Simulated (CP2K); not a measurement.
# CH3Cl2Pb− (SMILES [CH3][Pb-]([Cl])[Cl]) at GFN2-xTB

Aim: the vertical ionisation energy of CH3Cl2Pb− at GFN2-xTB, from 2 runs. 

The calculation is run with CP2K 2026.2.

### Step 1. The molecule

CH3Cl2Pb−: 7 atoms, total charge -1, spin state singlet. As SMILES, `[CH3][Pb-]([Cl])[Cl]`. The shape comes from GFN2-xTB, which is rough for such elements, and wasn't checked as a minimum.

Bond lengths: C1–Pb2 2.401 Å, Pb2–Cl3 2.608 Å, Pb2–Cl4 2.609 Å, C1–H5 1.091 Å, C1–H6 1.085 Å, C1–H7 1.085 Å. Angles: C1–Pb2–Cl3 96.4°, C1–Pb2–Cl4 96.3°, Cl3–Pb2–Cl4 107.3°, Pb2–C1–H5 109.8°, Pb2–C1–H6 112.2°, Pb2–C1–H7 112.6°, H5–C1–H6 107.4°, H5–C1–H7 107.3°, H6–C1–H7 107.3°.

### Step 2. The energy at GFN2-xTB

The input, molecule.xyz:

```xyz
7

C     -1.033460    -0.001700    -0.010310
Pb     1.161720     0.001720    -0.982990
Cl     2.046150    -2.096670     0.289000
Cl     2.035410     2.105320     0.288230
H     -1.782520    -0.144760    -0.789970
H     -1.261030     0.933400     0.491200
H     -1.166290    -0.797300     0.714840
```

The input, run.inp:

```
&GLOBAL
 PROJECT run
 RUN_TYPE ENERGY
 PRINT_LEVEL MEDIUM
&END GLOBAL

&FORCE_EVAL
 METHOD QS
 &DFT
  CHARGE -1
  MULTIPLICITY 1
  &QS
   METHOD XTB
   EPS_DEFAULT 1.0E-10
   &XTB
    GFN_TYPE TBLITE
    &TBLITE
     METHOD GFN2
    &END TBLITE
    CHECK_ATOMIC_CHARGES F
   &END XTB
  &END QS
  &POISSON
   PERIODIC NONE
   POISSON_SOLVER ANALYTIC
  &END POISSON
  &SCF
   SCF_GUESS ATOMIC
   EPS_SCF 1.0E-07
   MAX_SCF 150
   ADDED_MOS 8
   &DIAGONALIZATION
    ALGORITHM STANDARD
   &END DIAGONALIZATION
   &MIXING
    METHOD DIRECT_P_MIXING
    ALPHA 0.4
   &END MIXING
  &END SCF
  ! extra output
  &PRINT
   &MOMENTS
    PERIODIC F
    REFERENCE COM
    MAX_MOMENT 1
   &END MOMENTS
   &MO ON
    ENERGIES T
    OCCUPATION_NUMBERS T
    NDIGITS 6
    &EACH
     QS_SCF 0
    &END EACH
    ADD_LAST NUMERIC
   &END MO
   &HIRSHFELD OFF
   &END HIRSHFELD
  &END PRINT
 &END DFT
 &SUBSYS
  &CELL
   ABC [angstrom] 19.8 20.2 17.7
   PERIODIC NONE
  &END CELL
  &TOPOLOGY
   COORD_FILE_NAME molecule.xyz
   COORD_FILE_FORMAT XYZ
   &CENTER_COORDINATES
   &END CENTER_COORDINATES
  &END TOPOLOGY
 &END SUBSYS
&END FORCE_EVAL
```

The run is started by

```bash
$ OMP_NUM_THREADS=4 cp2k.psmp -i run.inp -o run.out
```

Log:

```text
CP2K| version string:                                       CP2K version 2026.2
[...]
 GLOBAL| Method name                                                        CP2K
[...]
 GLOBAL| Run type                                                         ENERGY
[...]
                             - Atoms:                                          7
[...]
                             - Spherical basis functions:                     29
[...]
 Number of electrons:                                                         26
[...]
  *** SCF run converged in    17 steps ***
[...]
  Fermi energy:                                                -0.06453091647955
[...]
 TB_DIPOLE| Moment [Debye]         -2.12479145      -0.00617787      -6.97370445
 TB_DIPOLE| Derivative [a.u.]       0.00000000       0.00000000       0.00000000
[...]
 ENERGY| Total FORCE_EVAL ( QS ) energy [hartree]            -15.405217310267995
[...]
```

It took 1.2 s on 4 threads of Intel Xeon Platinum 8259CL at 2.50GHz (Skylake/Cascade Lake), shared host; peak memory 0.19 GiB.

### Step 3. Doublet neutral CH3Cl2Pb

molecule.xyz is that of step 2.

The input, qs.inp:

```
&GLOBAL
   PROJECT qs
   RUN_TYPE ENERGY
   PRINT_LEVEL MEDIUM
&END GLOBAL

&FORCE_EVAL
   METHOD QS
   &DFT
      CHARGE 0
      MULTIPLICITY 2
      UNRESTRICTED_KOHN_SHAM T
      # Quickstep
      &QS
         METHOD XTB
         EPS_DEFAULT 1.0E-10
         &XTB
            GFN_TYPE TBLITE
            &TBLITE
               METHOD GFN2
            &END TBLITE
            CHECK_ATOMIC_CHARGES F
         &END XTB
      &END QS
      # no periodic images
      &POISSON
         PERIODIC NONE
         POISSON_SOLVER ANALYTIC
      &END POISSON
      &SCF
         SCF_GUESS ATOMIC
         EPS_SCF 1.0E-07
         MAX_SCF 150
         ADDED_MOS 8
         &DIAGONALIZATION
            ALGORITHM STANDARD
         &END DIAGONALIZATION
         &MIXING
            METHOD DIRECT_P_MIXING
            ALPHA 0.4
         &END MIXING
         &SMEAR ON
            METHOD FERMI_DIRAC
            ELECTRONIC_TEMPERATURE [K] 300
            FIXED_MAGNETIC_MOMENT 1.0
         &END SMEAR
      &END SCF
      # extra output
      &PRINT
         &MOMENTS
            PERIODIC F
            REFERENCE COM
            MAX_MOMENT 1
         &END MOMENTS
         &MO ON
            ENERGIES T
            OCCUPATION_NUMBERS T
            NDIGITS 6
            &EACH
               QS_SCF 0
            &END EACH
            ADD_LAST NUMERIC
         &END MO
         &HIRSHFELD OFF
         &END HIRSHFELD
      &END PRINT
   &END DFT
   &SUBSYS
      &CELL
         ABC [angstrom] 19.8 20.2 17.7
         PERIODIC NONE
      &END CELL
      &TOPOLOGY
         COORD_FILE_NAME molecule.xyz
         COORD_FILE_FORMAT XYZ
         &CENTER_COORDINATES
         &END CENTER_COORDINATES
      &END TOPOLOGY
   &END SUBSYS
&END FORCE_EVAL
```

The run is started by

```bash
$ OMP_NUM_THREADS=4 cp2k.psmp qs.inp > qs.out
```

Log:

```text
CP2K| version string:                                       CP2K version 2026.2
[...]
 GLOBAL| Method name                                                        CP2K
[...]
 GLOBAL| Run type                                                         ENERGY
[...]
                             - Atoms:                                          7
[...]
                             - Spherical basis functions:                     29
[...]
 Number of electrons:                                                         13
[...]
  *** SCF run converged in    24 steps ***
[...]
  Fermi energy:                                                -0.32532083008135
[...]
 TB_DIPOLE| Moment [Debye]         -3.53069760      -0.00366335      -3.74659525
 TB_DIPOLE| Derivative [a.u.]       0.00000000       0.00000000       0.00000000
[...]
 ENERGY| Total FORCE_EVAL ( QS ) energy [hartree]            -15.095882566347226
[...]
```

Wall time 1.7 s (4 threads of Intel Xeon Platinum 8259CL at 2.50GHz (Skylake/Cascade Lake), shared host); peak memory 0.19 GiB.

### Step 4. Summary of results

At GFN2-xTB:

```
                                                           quantity          value
                                    singlet CH3Cl2Pb−: total energy   -15.40522 Eh
                                     singlet CH3Cl2Pb−: HOMO energy       -5.91 eV
                                     singlet CH3Cl2Pb−: LUMO energy       -0.86 eV
                                   singlet CH3Cl2Pb−: HOMO–LUMO gap        5.05 eV
                               singlet CH3Cl2Pb−: dispersion energy  -14.53 kJ/mol
                             doublet neutral CH3Cl2Pb: total energy   -15.09588 Eh
doublet neutral CH3Cl2Pb: dipole moment (from atomic charges alone)         5.15 D
       doublet neutral CH3Cl2Pb: HOMO energy (highest over α and β)      -11.22 eV
        doublet neutral CH3Cl2Pb: LUMO energy (lowest over α and β)      -10.90 eV
                        doublet neutral CH3Cl2Pb: dispersion energy  -12.87 kJ/mol
                vertical detachment energy (to the doublet neutral)       8.417 eV
```

Removing an electron at fixed nuclei costs 8.42 eV (194 kcal/mol). xTB total energies overstate such differences by several eV unless an empirical shift is taken off; none is applied here. The dipole (doublet neutral CH3Cl2Pb) comes from point charges on the atoms alone, without atomic dipoles, so it is partial.
